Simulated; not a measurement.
# Cu2Au3: a trial structure relaxed, part 3 of 3

The task: take a trial cell of Cu2Au3 to zero force and stress.

DFT PBE, scalar-relativistic, plane waves, PAW. The steps go on from the part before.

**4. Full relaxation**

The end of the coarse run is made exact in the group found at a tolerance of 0.06 Å and reduced to its primitive cell.

Input file input.yaml:

```yaml
crystal:
  lattice:
    - [4.7297491134, 0.0, 0.0]
    - [0.0, 4.7297491134, 0.0]
    - [0.0, 0.0, 4.7297491134]
  atoms:
    - { symbol: Cu, position: [0.5, 0.5, 0.5] }
    - { symbol: Cu, position: [0.0, 0.0, 0.0] }
    - { symbol: Au, position: [0.5, 0.0, 0.0] }
    - { symbol: Au, position: [0.0, 0.5, 0.0] }
    - { symbol: Au, position: [0.0, 0.0, 0.5] }
basis:
  ecutwfc: 420
kpoints:
  mp_grid: { grid: [8, 8, 8] }
hamiltonian:
  xc: pbe
scf:
  occupations: { method: gaussian, width: 0.1 }
output:
  forces: true
  stress: true
  eigenvalues: true
  write_density: true
  write_potential: true
  elf: true
  volumetric_format: npy
relax:
  adjacent_minimum: "off"
  f_tol: 0.01
  max_steps: 80
  cell: { stress_tol: 0.05 }
```

On the command line:

```sh
$ dft run input.yaml --threads 1 --pin off --max-ram 2048MiB --backend cpu --events-out ev --progress --plain --runs-dir out
```

The log of the run:

```text
Warning: RAYON_NUM_THREADS=1 ignored (pool sized by the plan → 1); use --threads N
Engine: dft, aarch64-unknown-linux-gnu
Pseudopotentials: kind: paw
Pseudopotential: Cu, paw, valence charge 19, recommended cutoff 420 eV (normal), Cu.paw
Pseudopotential: Au, paw, valence charge 19, recommended cutoff 420 eV (normal), Au.paw
Functional definition: PBE
  parameter kappa = 0.804
  parameter beta = 0.06672455060314922
  exchange = pbe_x(kappa = kappa, mu = beta*pi^2/3)
  correlation = pbe_c(beta = beta)
Crystal: 5 atoms, lattice volume = 105.807 Å³
Basis set: ecut = 420 eV, 2103 PW (Γ), exchange–correlation on 64×64×64 points (8 copies of the dense FFT grid, shifted against one another)
Bands: 57, of which v1, the nominal top of the filled ones, is band 48 counted from 1 (47 counted from 0)
Symmetry: 48 space group operations
Space group: Pm-3m (ITA 221), of the structure as read, at distance tolerance 4.7e-5 Å
k-points: 35 of 512
Non-local potential: Cu, projectors of the file, l = 0: 3, l = 1: 2, l = 2: 3, l = 3: 1
Non-local potential: Au, projectors of the file, l = 0: 3, l = 1: 2, l = 2: 2, l = 3: 1
PAW form: soft (Blöchl's): semilocal exchange-correlation on the pseudo side does not see the compensation charge
PAW one-centre angular grid: Cu, 590 points (default); XC on 64 Gauss nodes
PAW one-centre angular grid: Au, 590 points (default); XC on 64 Gauss nodes
Initial density: superposition of atomic densities (neutral atoms: chi_scale 0, normalization atom), corrected by the library's trained network
Initial wavefunctions: pseudopotential atomic-orbital guess
Functional: x = pbe(κ = 0.804, μ = 0.2195149727645171), c = pbe(β = 0.06672455060314922)
SCF iter   1: F=—  HF=-52694.608742 eV  |F-HF|=—  |Δ(HF+E_count)|=         —  Δρ=3.72e-3  dr2=2.47e-2  ethr=1.77e-3  ⟨swp⟩=5.7  Hψ=7251  notcnv=0  defer=13
preconditioner: auto → LDOS  [metal: Δε(μ)=0.054 eV  Ē_g=8.184 eV  σ=0.100 eV  W_gap=0.29  n_scr=32 (ndim 8)  ℏωp=26.8 eV  f_vac=0.021  D(μ)=2.04/eV (n_scr^D=6)  β→1.0]
SCF iter   2: F=—  HF=-52694.604476 eV  |F-HF|=—  |Δ(HF+E_count)|=   4.27e-3  Δρ=3.02e-3  dr2=6.27e-3  ethr=2.60e-5  ⟨swp⟩=2.0  Hψ=3551  notcnv=0  defer=23
SCF iter   3: F=—  HF=-52694.604897 eV  |F-HF|=—  |Δ(HF+E_count)|=   4.21e-4  Δρ=3.88e-3  dr2=9.91e-3  ethr=6.60e-6  ⟨swp⟩=2.0  Hψ=3493  notcnv=0  defer=23
SCF iter   4: F=—  HF=-52694.603376 eV  |F-HF|=—  |Δ(HF+E_count)|=   1.52e-3  Δρ=1.34e-3  dr2=1.33e-3  ethr=6.60e-6  ⟨swp⟩=2.0  Hψ=2118  notcnv=0  defer=23
SCF iter   5: F=—  HF=-52694.603167 eV  |F-HF|=—  |Δ(HF+E_count)|=   2.10e-4  Δρ=5.00e-4  dr2=1.74e-4  ethr=1.40e-6  ⟨swp⟩=2.0  Hψ=2102  notcnv=0  defer=23
SCF iter   6: F=—  HF=-52694.603137 eV  |F-HF|=—  |Δ(HF+E_count)|=   2.97e-5  Δρ=8.79e-5  dr2=6.26e-6  ethr=1.84e-7  ⟨swp⟩=2.0  Hψ=2368  notcnv=0  defer=23
SCF iter   7: F=—  HF=-52694.603021 eV  |F-HF|=—  |Δ(HF+E_count)|=   1.16e-4  Δρ=2.13e-5  dr2=2.39e-7  ethr=6.59e-9  ⟨swp⟩=2.1  Hψ=2760  notcnv=0  defer=23
SCF iter   8: F=-52694.603022 eV  HF=-52694.603022 eV  |F-HF|=6.26e-10  |Δ(HF+E_count)|=   1.44e-7  Δρ=5.73e-6  dr2=2.50e-8  ethr=1.05e-10  ⟨swp⟩=12.9  Hψ=13788  notcnv=0
SCF 1 converged in 8 iterations: F = -52694.603022 eV  dr2 = 2.50e-8
relax step   1: F+E_penalty+E_count = -52694.60302154 eV  Δ(F+E_penalty+E_count) = +0.000e0 eV  max|allowed force component| = 2.651e-29 eV/Å  Δτ_max = 0.0000 Å  P = +0.188 GPa  Ω = 105.807 Å³  (8 SCF iters, dr2 threshold 1.00e-7 eV, accepted)
Crystal: 5 atoms, lattice volume = 106.039 Å³
Initial density: handed on by an earlier stage of this run
Initial wavefunctions: those handed on with the density
iter 1 solved again at ethr=5.98e-8 eV; its pass at ethr=3.10e-3 eV (dr2=5.68e-5 eV) is discarded
SCF iter   1: F=—  HF=-52694.603236 eV  |F-HF|=—  |Δ(HF+E_count)|=         —  Δρ=2.17e-4  dr2=9.33e-5  ethr=5.98e-8  ⟨swp⟩=2.0  Hψ=7725  notcnv=0
preconditioner: auto → LDOS  [metal: Δε(μ)=0.031 eV  Ē_g=8.187 eV  σ=0.100 eV  W_gap=0.17  n_scr=32 (ndim 8)  ℏωp=26.7 eV  f_vac=0.017  D(μ)=2.07/eV (n_scr^D=18)  β→1.0]
SCF iter   2: F=—  HF=-52694.603102 eV  |F-HF|=—  |Δ(HF+E_count)|=   1.34e-4  Δρ=1.94e-4  dr2=4.05e-5  ethr=5.98e-8  ⟨swp⟩=2.0  Hψ=3273  notcnv=0
SCF iter   3: F=—  HF=-52694.603092 eV  |F-HF|=—  |Δ(HF+E_count)|=   9.35e-6  Δρ=7.86e-5  dr2=4.41e-6  ethr=4.26e-8  ⟨swp⟩=2.0  Hψ=3160  notcnv=0
SCF iter   4: F=—  HF=-52694.603092 eV  |F-HF|=—  |Δ(HF+E_count)|=   8.18e-7  Δρ=3.41e-5  dr2=8.13e-7  ethr=4.64e-9  ⟨swp⟩=2.0  Hψ=3620  notcnv=0
SCF iter   5: F=-52694.603091 eV  HF=-52694.603091 eV  |F-HF|=1.81e-8  |Δ(HF+E_count)|=   1.53e-7  Δρ=6.00e-6  dr2=3.65e-8  ethr=9.31e-11  ⟨swp⟩=6.0  Hψ=13388  notcnv=0
SCF 2 converged in 5 iterations: F = -52694.603091 eV  dr2 = 3.65e-8
relax step   2: F+E_penalty+E_count = -52694.60309137 eV  Δ(F+E_penalty+E_count) = -6.983e-5 eV  max|allowed force component| = 1.425e-28 eV/Å  Δτ_max = 0.0000 Å  P = +0.035 GPa  Ω = 106.039 Å³  energy of the carried Pulay correction = -9.150e-5 eV  (5 SCF iters, dr2 threshold 8.85e-8 eV, accepted)
Initial wavefunctions: pseudopotential atomic-orbital guess (no wavefunctions were taken with the density)
iter 1 solved again at ethr=1.02e-7 eV; its pass at ethr=3.10e-3 eV (dr2=9.74e-5 eV) is discarded
SCF iter   1: F=—  HF=-52694.601930 eV  |F-HF|=—  |Δ(HF+E_count)|=         —  Δρ=3.55e-4  dr2=2.92e-6  ethr=1.02e-7  ⟨swp⟩=3.0  Hψ=12271  notcnv=0
preconditioner: auto → LDOS  [metal: Δε(μ)=0.032 eV  Ē_g=8.186 eV  σ=0.100 eV  W_gap=0.18  n_scr=32 (ndim 8)  ℏωp=26.7 eV  f_vac=0.017  D(μ)=2.08/eV (n_scr^D=18)  β→1.0]
SCF iter   2: F=—  HF=-52694.603175 eV  |F-HF|=—  |Δ(HF+E_count)|=   1.25e-3  Δρ=1.89e-5  dr2=3.18e-7  ethr=3.08e-9  ⟨swp⟩=2.0  Hψ=2933  notcnv=0
SCF iter   3: F=—  HF=-52694.603175 eV  |F-HF|=—  |Δ(HF+E_count)|=   7.02e-8  Δρ=3.16e-5  dr2=6.34e-7  ethr=3.35e-10  ⟨swp⟩=2.0  Hψ=3624  notcnv=0  recentre
SCF iter   4: F=—  HF=-52694.603175 eV  |F-HF|=—  |Δ(HF+E_count)|=   1.58e-7  Δρ=5.47e-6  dr2=1.86e-8  ethr=3.35e-10  ⟨swp⟩=2.0  Hψ=3620  notcnv=0
SCF iter   5: F=—  HF=-52694.603175 eV  |F-HF|=—  |Δ(HF+E_count)|=   1.32e-8  Δρ=9.43e-7  dr2=8.37e-10  ethr=1.96e-11  ⟨swp⟩=2.0  Hψ=2260  notcnv=0
SCF iter   6: F=—  HF=-52694.603175 eV  |F-HF|=—  |Δ(HF+E_count)|=   1.85e-9  Δρ=4.18e-7  dr2=1.57e-10  ethr=1.00e-12  ⟨swp⟩=2.0  Hψ=2580  notcnv=0
SCF iter   7: F=-52694.603175 eV  HF=-52694.603175 eV  |F-HF|=3.64e-11  |Δ(HF+E_count)|=  2.91e-11  Δρ=2.30e-7  dr2=3.42e-11  ethr=1.00e-12  ⟨swp⟩=6.1  Hψ=8797  notcnv=0
SCF 3 converged in 7 iterations: F = -52694.603175 eV  dr2 = 3.42e-11
relax step   3: F+E_penalty+E_count = -52694.60317452 eV  Δ(F+E_penalty+E_count) = -8.315e-5 eV  max|allowed force component| = 2.529e-28 eV/Å  Δτ_max = 0.0000 Å  P = +0.034 GPa  Ω = 106.039 Å³  stress off target by 3.45e-2 GPa  SCF on the basis re-selected at this cell (its energy is not comparable with the rows above)  (7 SCF iters)
basis re-selected at this cell: Δ(F+E_penalty+E_count) = -8.315e-5 eV, ΔP = -0.000 GPa vs the last step (what re-selecting the basis moved, of the pressure what is left beyond the Pulay correction that the steps carried, after the strain that the cell walked since its last selection, with what the two solves' SCF thresholds leave and, on support functions, any second-order correction that the steps lacked; it is no measure of the basis error at this ecutwfc). This SCF's stress stands 3.45e-2 GPa from its target on what of the cell is left free (relax.cell.stress_tol is 5.00e-2 GPa) and its largest allowed force component is 2.53e-28 eV/Å (relax.f_tol is 1.00e-2 eV/Å): within both
SCF converged after 7 iterations
Free energy (F): -52694.603175 eV
Harris-Foulkes:  -52694.603175 eV  (|F-HF|=3.64e-11)
Internal energy: -52694.592792 eV  (E = F + TS)
E sigma→0 (E₀):  -52694.597983 eV
Entropy (-TS):   -0.010382 eV (-2.076 meV/atom)
Fermi energy:    11.948182 eV
--- Per-component energies (eV) ---
  E_band       = -1939.580701
  E_kinetic    = 2412.597727
  E_local      = -17662.827066  (includes V_loc(G=0)·N_el)
  E_nonlocal   = 1022.406364
  E_hartree    = 7678.873228
  E_xc         = -855.895884
  E_vxc        = -1046.623966  (∫ρ·V_xc dr)
  E_paw        = -32464.200088  (= ΣΔE_a)
  E_vpaw       = -2022.884392  (= ΣTr[D̂ρ^β])
  E_aug_tail   = 0.004666  (compensation charges beyond the density's cutoff)
  E_ewald      = -12825.551740
  E_smearing   = -0.010382  (= −TS)
  E_closure    = 0.000000  (closes the sum)
  Σ components = -52694.603175   (vs F -52694.603175, Δ=0.00e0)
--- Forces (eV/Å), atoms counted from 1 ---
  atom   1  Cu     0.00000000     0.00000000     0.00000000
  atom   2  Cu     0.00000000     0.00000000     0.00000000
  atom   3  Au     0.00000000    -0.00000000     0.00000000
  atom   4  Au    -0.00000000     0.00000000    -0.00000000
  atom   5  Au     0.00000000     0.00000000    -0.00000000
  max |Σ_I F_I| component: 3.34e-28 eV/Å
--- Stress (GPa, compression-positive) ---
        0.034482      -0.000000      -0.000000
       -0.000000       0.034482       0.000000
       -0.000000       0.000000       0.034482
  P = ⅓ Tr σ = 0.0345 GPa (0.345 kbar)
--- Band table (eV; the first three rows and the last of 35) ---
  k-point 0: bands = ["-100.4314", "-99.2067", "-92.7433", "-92.7423", "-92.7423", "-57.8236", "-57.8236", "-57.8236", "-56.6253", "-56.6253", "-56.6253", "-44.3774", "-44.3774", "-44.3774", "-44.1075", "-44.1075", "-44.1075", "-44.1054", "-44.1054", "-44.1054", "4.1464", "6.7661", "6.7661", "6.7808", "6.7808", "6.7808", "6.9600", "8.0829", "8.0829", "8.9747", "8.9747", "8.9747", "9.7262", "9.7262", "9.7262", "9.8458", "10.5387", "10.5387", "10.5387", "10.5433", "10.5433", "10.8005", "10.8005", "10.8005", "11.1986", "11.1986", "12.6793", "12.6793", "12.6793", "14.9318", "15.0526", "15.0526", "18.4022", "18.4022", "18.4022", "20.2760", "20.2760"]
  k-point 1: bands = ["-100.4314", "-99.2067", "-92.7432", "-92.7424", "-92.7423", "-57.8236", "-57.8236", "-57.8234", "-56.6253", "-56.6253", "-56.6253", "-44.3779", "-44.3773", "-44.3773", "-44.1076", "-44.1075", "-44.1075", "-44.1055", "-44.1055", "-44.1054", "4.2514", "6.7710", "6.7919", "6.8168", "6.8475", "6.8475", "7.0389", "8.0944", "8.1459", "8.9578", "8.9765", "8.9765", "9.5529", "9.5529", "9.7262", "9.8007", "10.4763", "10.4763", "10.4881", "10.5415", "10.5523", "10.7610", "10.7610", "10.7976", "11.0688", "11.1694", "11.7556", "12.9850", "12.9850", "14.8566", "15.0572", "16.1564", "18.3034", "18.3561", "18.3561", "19.7980", "20.1652"]
  k-point 2: bands = ["-100.4314", "-99.2067", "-92.7431", "-92.7425", "-92.7423", "-57.8236", "-57.8236", "-57.8229", "-56.6253", "-56.6253", "-56.6253", "-44.3793", "-44.3772", "-44.3772", "-44.1078", "-44.1073", "-44.1073", "-44.1058", "-44.1058", "-44.1054", "4.5308", "6.7825", "6.8195", "6.9434", "7.0399", "7.0399", "7.3010", "8.1139", "8.3227", "8.9162", "8.9522", "8.9522", "9.1463", "9.1463", "9.6670", "9.7264", "10.0927", "10.4083", "10.4083", "10.5484", "10.5675", "10.5780", "10.6718", "10.6718", "10.7902", "10.8076", "11.0945", "13.6868", "13.6868", "14.6303", "15.0701", "17.9670", "17.9670", "18.0221", "18.2429", "18.9967", "20.2739"]
  k-point 34: bands = ["-100.4313", "-99.2066", "-92.7427", "-92.7427", "-92.7427", "-57.8221", "-57.8221", "-57.8221", "-56.6253", "-56.6253", "-56.6253", "-44.4011", "-44.3712", "-44.3712", "-44.1162", "-44.1162", "-44.1162", "-44.0974", "-44.0974", "-44.0974", "6.6854", "6.6854", "6.6854", "7.6601", "8.4536", "8.4536", "8.4536", "8.5072", "8.5072", "8.5072", "9.0665", "9.0665", "9.0665", "9.0941", "9.0941", "9.1977", "9.2620", "9.2620", "9.7120", "9.7120", "9.7120", "10.5320", "10.5320", "10.5320", "10.7271", "10.7271", "12.1746", "12.1746", "12.1746", "12.7633", "12.7633", "12.7633", "13.7196", "24.1385", "24.1385", "24.1385", "24.9806"]
--- Relaxed structure (2 steps of the walk, 2 accepted, 1 SCFs on fresh bases) ---
  F+E_penalty+E_count = -52694.60317452 eV   max|allowed force component| = 2.529e-28 eV/Å   (the final SCF, on the basis selected at the relaxed cell)
  cell:  # Å, volume = 106.0391 Å³
    - [4.733205377111081, 8.024708101613482e-36, -2.0061770254033705e-35]
    - [8.024708101613482e-36, 4.733205377111081, 0.0]
    - [-2.0061770254033705e-35, 0.0, 4.733205377111081]
  atoms:
    - { symbol: Cu, position: [0.49999999999999994, 0.49999999999999994, 0.49999999999999994] }
    - { symbol: Cu, position: [-7.422824573314711e-38, 2.12080702094706e-38, -2.916109653802208e-38] }
    - { symbol: Au, position: [0.49999999999999994, -5.302017552367565e-39, 1.060403510473513e-38] }
    - { symbol: Au, position: [-7.422824573314708e-38, 0.49999999999999994, -2.651008776183825e-39] }
    - { symbol: Au, position: [-7.422824573314725e-38, 3.446311409038972e-38, 0.49999999999999994] }
```

Run time: 38 s. Hardware: 1 thread of Arm Neoverse V2, shared host; peak memory 0.46 GiB.

Step by step:

| step | E - E(step 1) (eV/cell) | largest force component (eV/Å) | pressure (GPa) | volume (Å³) |
| --- | --- | --- | --- | --- |
| 1 | 0.0000 | 0.0000 | 0.19 | 105.81 |
| 2 | -0.0001 | 0.0000 | 0.03 | 106.04 |
| 3 | -0.0002 | 0.0000 | 0.03 | 106.04 |

Step 1 is the start. Step 3 repeats the geometry before it on a plane-wave basis chosen anew for that cell, so its energy need not be comparable with the rows above.

|  | before | after | change |
| --- | --- | --- | --- |
| a (Å) | 4.730 | 4.733 | +0.1 % |
| b (Å) | 4.730 | 4.733 | +0.1 % |
| c (Å) | 4.730 | 4.733 | +0.1 % |
| volume (Å³/atom) | 21.16 | 21.21 | +0.2 % |
| shortest distance (Å) | 2.365 | 2.367 | +0.1 % |
| space group (0.01 Å) | Pm-3m | Pm-3m | same |

Forces and stress were held to the start's 48 operations: a distortion of lower symmetry was not tested.

Density in a lattice plane of the grid's cell (edges 4.73 and 4.73 Å, at 0.000 of the third edge), which holds Cu and Au.

Values in e/Å³, 12 rows by 12 columns:
```
16.77  5.44  0.68  0.43  1.50  6.34  9.59  6.34  1.50  0.43  0.68  5.44
 1.13  0.68  0.30  0.25  0.50  1.49  2.54  1.49  0.50  0.25  0.30  0.68
 0.54  0.43  0.25  0.16  0.18  0.29  0.37  0.29  0.18  0.16  0.25  0.43
 2.49  1.50  0.50  0.18  0.10  0.09  0.10  0.09  0.10  0.18  0.50  1.50
 9.52  6.34  1.49  0.29  0.09  0.05  0.05  0.05  0.09  0.29  1.49  6.34
14.98  9.59  2.54  0.37  0.10  0.05  0.03  0.05  0.10  0.37  2.54  9.59
 9.52  6.34  1.49  0.29  0.09  0.05  0.05  0.05  0.09  0.29  1.49  6.34
 2.49  1.50  0.50  0.18  0.10  0.09  0.10  0.09  0.10  0.18  0.50  1.50
 0.54  0.43  0.25  0.16  0.18  0.29  0.37  0.29  0.18  0.16  0.25  0.43
 1.13  0.68  0.30  0.25  0.50  1.49  2.54  1.49  0.50  0.25  0.30  0.68
16.77  5.44  0.68  0.43  1.50  6.34  9.59  6.34  1.50  0.43  0.68  5.44
70.06 16.77  1.13  0.54  2.49  9.52 14.98  9.52  2.49  0.54  1.13 16.77
```
Columns run along the first of these edges and rows up along the second, over one cell in 12 and 12 even steps from the bottom left corner. Atoms in the plane (fractional): Cu at (1.00, 1.00), Au at (0.50, 0.00), Au at (1.00, 0.50).

ELF in the same plane.

Ten even steps from ' ' (0.06) to '@' (0.93):
```
%%##==......::--==++**######**++==--::......==##
==--::......::::--==++******++==--::::......::--
............::::::====++++++====::::::..........
................::::----==----::::..............
::::::::::........::::::::::::::........::::::::
------::::..............::..............::::----
======----::....      ......      ....::----====
****++++==--::..                  ..::--==++++**
####**++==--::::..              ..::::--==++**##
%%##**++++--::::..              ..::::--++++**##
####**++==--::::..              ..::::--==++**##
****++++==--::..                  ..::--==++++**
======----::....      ......      ....::----====
------::::..............::..............::::----
::::::::::........::::::::::::::........::::::::
................::::----==----::::..............
............::::::====++++++====::::::..........
==--::......::::--==++******++==--::::......::--
%%##==......::--==++**######**++==--::......==##
@@@@++::....::--==++**##%%##**++==--::....::++@@
```
Columns run along the first of these edges and rows up along the second, over one cell in 24 and 20 even steps from the bottom left corner. Atoms in the plane (fractional): Cu at (1.00, 1.00), Au at (0.50, 0.00), Au at (1.00, 0.50).

Both are smooth fields of the valence electrons: close to the nuclei they are not physical.

**5. Outcome**

This closing draws on all 3 parts. Changes of volume or cell count from the first structure of part 1.

| quantity | value |
| --- | --- |
| symmetry at the end (tolerance 0.05 Å) | space group Pm-3m (No. 221) |
| conventional cell | a = 4.733 Å, b = 4.733 Å, c = 4.733 Å, α = 90.00°, β = 90.00°, γ = 90.00° |
| volume | 21.21 Å³/atom |
| energy over the elements | +0.75 eV/atom |
| gap on the mesh | none (metal) |

**Reading.** The space group Pm-3m (No. 221) is kept, and the volume per atom grows by 23.5 % from the first guess. With a positive formation energy it can't be a ground state. No finished test with a distortion of lower symmetry is shown, so the end may be a saddle point. The runs treat Au without spin-orbit coupling.
